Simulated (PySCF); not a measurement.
# C₅H₇NOS: a tour of settings, part 2 of 2

PySCF 2.14.0. Atoms count from 0. Earlier steps stand in the parts before.

## Step 5: Shielding tensors: PBE0/6-31G*

What the job is given:

```
{"job": {"kind": "nmr", "xc": "PBE0", "basis": "6-31G*", "pop": false, "scf": {"max_cycle": 73}}, "charge": 0, "multiplicity": 1}
C     -2.191837     0.426494     0.198824
C     -2.119830     0.342205     0.094281
O     -0.382860    -1.145008    -0.304358
C      0.743143    -0.486090    -0.015595
C      1.811294    -1.006789     0.662775
N      2.868716    -0.176756     0.791538
C      2.665598     0.960635     0.249971
S      1.105135     1.147192    -0.511205
H     -1.537554     1.204220     0.585628
H     -3.060483     0.896613    -0.252369
H     -2.516305    -0.201270     1.024876
H     -2.140070    -1.183306    -1.245373
H     -1.118982     0.216705    -1.671643
H      1.852170    -1.995343     1.077616
H      3.369388     1.767086     0.234007
```

With the program's defaults for keys left out, this is: GIAO PBE0/6-31G* NMR shielding, non-relativistic, gas phase.

Log:

```text
final grid: 127592 points
cycle   1  E = -658.2870808257  dE =  2.303e+01  |g| = 1.073e+00  |ddm| = 1.084e+04
cycle   2  E = -654.9897550978  dE =  3.297e+00  |g| = 2.778e+00  |ddm| = 8.100e+00
cycle   3  E = -658.0828641522  dE = -3.093e+00  |g| = 1.076e+00  |ddm| = 6.950e+00
cycle   4  E = -658.4956741290  dE = -4.128e-01  |g| = 4.601e-01  |ddm| = 4.736e+00
cycle   5  E = -658.3760101431  dE =  1.197e-01  |g| = 5.871e-01  |ddm| = 3.690e+00
cycle   6  E = -658.4800400767  dE = -1.040e-01  |g| = 4.617e-01  |ddm| = 2.963e+00
cycle   7  E = -658.5662771729  dE = -8.624e-02  |g| = 2.484e-01  |ddm| = 1.828e+00
cycle   8  E = -658.5431830142  dE =  2.309e-02  |g| = 3.365e-01  |ddm| = 1.434e+00
cycle   9  E = -658.5940816580  dE = -5.090e-02  |g| = 1.119e-01  |ddm| = 8.187e-01
cycle  10  E = -658.5961760839  dE = -2.094e-03  |g| = 8.034e-02  |ddm| = 2.817e-01
cycle  11  E = -658.5988665243  dE = -2.690e-03  |g| = 2.610e-02  |ddm| = 1.826e-01
cycle  12  E = -658.5991163101  dE = -2.498e-04  |g| = 1.397e-02  |ddm| = 7.588e-02
cycle  13  E = -658.5990662176  dE =  5.009e-05  |g| = 1.753e-02  |ddm| = 6.287e-02
cycle  14  E = -658.5991639672  dE = -9.775e-05  |g| = 9.084e-03  |ddm| = 2.599e-02
cycle  15  E = -658.5991833510  dE = -1.938e-05  |g| = 7.635e-03  |ddm| = 2.519e-02
cycle  16  E = -658.5991932093  dE = -9.858e-06  |g| = 6.485e-03  |ddm| = 3.226e-02
cycle  17  E = -658.5992105947  dE = -1.739e-05  |g| = 2.686e-03  |ddm| = 2.191e-02
cycle  18  E = -658.5992144756  dE = -3.881e-06  |g| = 4.001e-04  |ddm| = 2.101e-02
cycle  19  E = -658.5992145054  dE = -2.983e-08  |g| = 3.468e-04  |ddm| = 1.529e-03
cycle  20  E = -658.5992145507  dE = -4.535e-08  |g| = 2.399e-04  |ddm| = 1.332e-03
cycle  21  E = -658.5992145800  dE = -2.921e-08  |g| = 1.089e-04  |ddm| = 1.353e-03
cycle  22  E = -658.5992145877  dE = -7.740e-09  |g| = 5.685e-05  |ddm| = 7.583e-04
cycle  23  E = -658.5992145889  dE = -1.168e-09  |g| = 1.117e-05  |ddm| = 1.456e-04
cycle  24  E = -658.5992145895  dE = -6.598e-10  |g| = 1.016e-05  |ddm| = 2.899e-04
converged SCF energy = -658.5992145895

GIAO shielding tensors (ppm)
atom      isotropic    diamagn.    paramagn.     s11        s22        s33       span
  0 C      234.033     347.470    -113.437     18.411    117.484    566.203    547.793
  1 C      297.166     346.948     -49.782     89.085    124.961    677.452    588.367
  2 O     -872.709     399.057   -1271.765  -2667.078   -270.571    319.523   2986.600
  3 C      -17.698     252.035    -269.734   -158.127      7.307     97.725    255.852
  4 C      108.466     255.085    -146.619     36.148    101.088    188.163    152.015
  5 N      -44.554     327.991    -372.545   -298.652    -97.105    262.094    560.746
  6 C       79.975     263.782    -183.808     12.975    105.155    121.794    108.819
  7 S      329.029    1057.730    -728.701    -29.161    422.410    593.839    622.999
  8 H       20.082      20.737      -0.655      0.192     23.482     36.571     36.379
  9 H       19.813      44.472     -24.659     -7.318     24.935     41.822     49.140
 10 H       21.639      34.797     -13.158      4.601     18.471     41.845     37.243
 11 H       18.654      21.332      -2.678     13.604     20.214     22.144      8.540
 12 H       18.820      19.539      -0.719     14.466     19.215     22.779      8.313
 13 H       26.737      28.939      -2.202     22.480     27.160     30.571      8.090
 14 H       25.696      28.253      -2.557     21.962     25.827     29.299      7.337
```

It took 22 s on 1 thread of Arm Neoverse V1, shared host; peak memory 0.76 GiB.

It converged, yet the result is unsound: one atom of the first bond was moved so that the bond is 0.1 times as long. Its HOMO lies at -6.03 eV, against -6.23 eV in step 2 (X3LYP/pcSseg-1), a different level, so the two don't compare directly.

## Step 6: Nuclear shieldings: BHandHLYP/cc-pVDZ

Settings changed since step 5:

```diff
@@ -1,4 +1,4 @@
-{"job": {"kind": "nmr", "xc": "PBE0", "basis": "6-31G*", "pop": false, "scf": {"max_cycle": 73}}, "charge": 0, "multiplicity": 1}
+{"job": {"kind": "nmr", "xc": "BHandHLYP", "basis": "cc-pVDZ", "pop": true}, "charge": 0, "multiplicity": 1}
 C     -2.191837     0.426494     0.198824
-C     -2.119830     0.342205     0.094281
+C     -1.471764    -0.416392    -0.846603
 O     -0.382860    -1.145008    -0.304358
```

Method: GIAO BHandHLYP/cc-pVDZ NMR shielding, non-relativistic, gas phase.

Log:

```text
coarse grid: 13544 points
cycle   1  E = -722.6105874011  dE =  1.794e+00  |g| = 5.648e-01  |ddm| = 7.064e+00
cycle   2  E = -722.6019716198  dE =  8.616e-03  |g| = 6.369e-01  |ddm| = 1.514e+00
cycle   3  E = -722.6835738304  dE = -8.160e-02  |g| = 7.796e-02  |ddm| = 8.440e-01
cycle   4  E = -722.6847515515  dE = -1.178e-03  |g| = 4.532e-02  |ddm| = 1.784e-01
cycle   5  E = -722.6852414884  dE = -4.899e-04  |g| = 9.659e-03  |ddm| = 7.596e-02
cycle   6  E = -722.6852649746  dE = -2.349e-05  |g| = 3.400e-03  |ddm| = 1.776e-02
cycle   7  E = -722.6852682808  dE = -3.306e-06  |g| = 8.512e-04  |ddm| = 6.562e-03
final grid: 127592 points
cycle   8  E = -722.7013969977  dE = -1.143e-05  |g| = 2.374e-03  |ddm| = 2.375e-02
cycle   9  E = -722.7013973616  dE = -3.638e-07  |g| = 2.144e-03  |ddm| = 7.936e-03
cycle  10  E = -722.7013984202  dE = -1.059e-06  |g| = 3.877e-04  |ddm| = 3.567e-03
cycle  11  E = -722.7013984513  dE = -3.105e-08  |g| = 1.368e-04  |ddm| = 7.218e-04
cycle  12  E = -722.7013984562  dE = -4.911e-09  |g| = 3.604e-05  |ddm| = 2.584e-04
cycle  13  E = -722.7013984565  dE = -3.336e-10  |g| = 1.282e-05  |ddm| = 7.153e-05
converged SCF energy = -722.7013984565

GIAO shielding tensors (ppm)
atom      isotropic    diamagn.    paramagn.     s11        s22        s33       span
  0 C      183.947     246.672     -62.725    166.038    187.815    197.987     31.949
  1 C      131.766     245.356    -113.590    103.766    111.978    179.553     75.787
  2 O      243.265     394.494    -151.229    159.847    256.971    312.978    153.131
  3 C       31.429     257.265    -225.837    -30.947     39.624     85.610    116.557
  4 C       80.040     256.579    -176.539     21.040     81.893    137.189    116.149
  5 N      -73.179     333.322    -406.502   -378.331    -94.331    253.123    631.453
  6 C       61.376     261.184    -199.808    -22.580     79.934    126.774    149.355
  7 S      364.132    1061.497    -697.365    168.672    402.318    521.407    352.735
  8 H       30.019      32.728      -2.709     24.252     32.022     33.783      9.531
  9 H       31.146      28.556       2.590     27.423     27.917     38.098     10.675
 10 H       30.704      30.393       0.311     26.799     28.425     36.887     10.088
 11 H       27.449      29.607      -2.158     22.455     27.013     32.880     10.425
 12 H       27.950      32.265      -4.315     24.536     27.371     31.943      7.406
 13 H       24.785      32.266      -7.481     21.186     23.593     29.575      8.390
 14 H       24.204      30.414      -6.210     20.557     23.496     28.559      8.002
```

Run time: 19 s. Hardware: 1 thread of Arm Neoverse V1, shared host; peak memory 0.81 GiB.

Key values: δ C3 168.0, C6 138.0, C4 119.4, C1 67.7, H14 7.73, H13 7.15 ppm.

## Step 7: Side by side: NMR shifts

Shifts (ppm) of some atoms, chosen among heavy atoms and hydrogens apart, means over like atoms, with basis size and wall time:

| run | C3 | C4 | C1 | H14 | H8 | O2 | N5 | functions | time |
| --- | --- | --- | --- | --- | --- | --- | --- | --- | --- |
| X3LYP/pcSseg-1 | 174.0 | 125.9 | 74.3 | 7.55 | 1.41 | 128.7 | 369.7 | 178 | 30 s |
| wB97X/def2-SVPD | 162.9 | 115.9 | 66.5 | 7.83 | 1.48 | 89.0 | 330.1 | 226 | 39 s |
| BHandHLYP/cc-pVDZ | 168.0 | 119.4 | 67.7 | 7.73 | 1.31 | 103.2 | 348.6 | 151 | 19 s |

## Step 8: Outcome

This closing draws on all 2 parts.

```
                                                               quantity                                            value
                                ¹³C shifts against TMS (X3LYP/pcSseg-1)              174.0, 140.2, 125.9, 74.3, 15.4 ppm
¹H shifts against TMS (X3LYP/pcSseg-1, means over atoms taken as alike)                       7.55, 7.30, 4.36, 1.41 ppm
                                ¹⁷O shifts against H2O (X3LYP/pcSseg-1)                                        128.7 ppm
                                ¹⁵N shifts against NH3 (X3LYP/pcSseg-1)                                        369.7 ppm
                                       shieldings of S (X3LYP/pcSseg-1)                                     S7 257.2 ppm
                               largest coupling of the table (KT2/MINI)                         ¹J(C,H) C6–H14, 114.3 Hz
                                               range of the shift of O2                                89.0 to 128.7 ppm
                                          property runs in this session  5, of which 0 failed and 2 gave unsound results
```

**Reading.** Single values in the summary come from the first run of each kind that ended normally (X3LYP/pcSseg-1; KT2/MINI), which need not be the best level. A minimal basis gives no usable values, so read them as a test of settings alone. At X3LYP/pcSseg-1: The largest span, 642 ppm, is at N5, where the paramagnetic term is -436 ppm. NICS(1)zz of -24 ppm above the planar ring from C3 marks a diatropic (aromatic) ring current. In the run at KT2/MINI, the largest coupling of the table is C6–H14, 114.3 Hz, of which the Fermi-contact term gives 113.1 Hz. Couplings across rotatable bonds belong to this one conformer; where others are populated, the observed values are averages. Among the atoms with a shift in every run: In ppm, O2 moves most: its shift spreads over 39.7 ppm, from 89.0 (wB97X/def2-SVPD) to 128.7 (X3LYP/pcSseg-1). Couplings from bases without tight functions are rough.
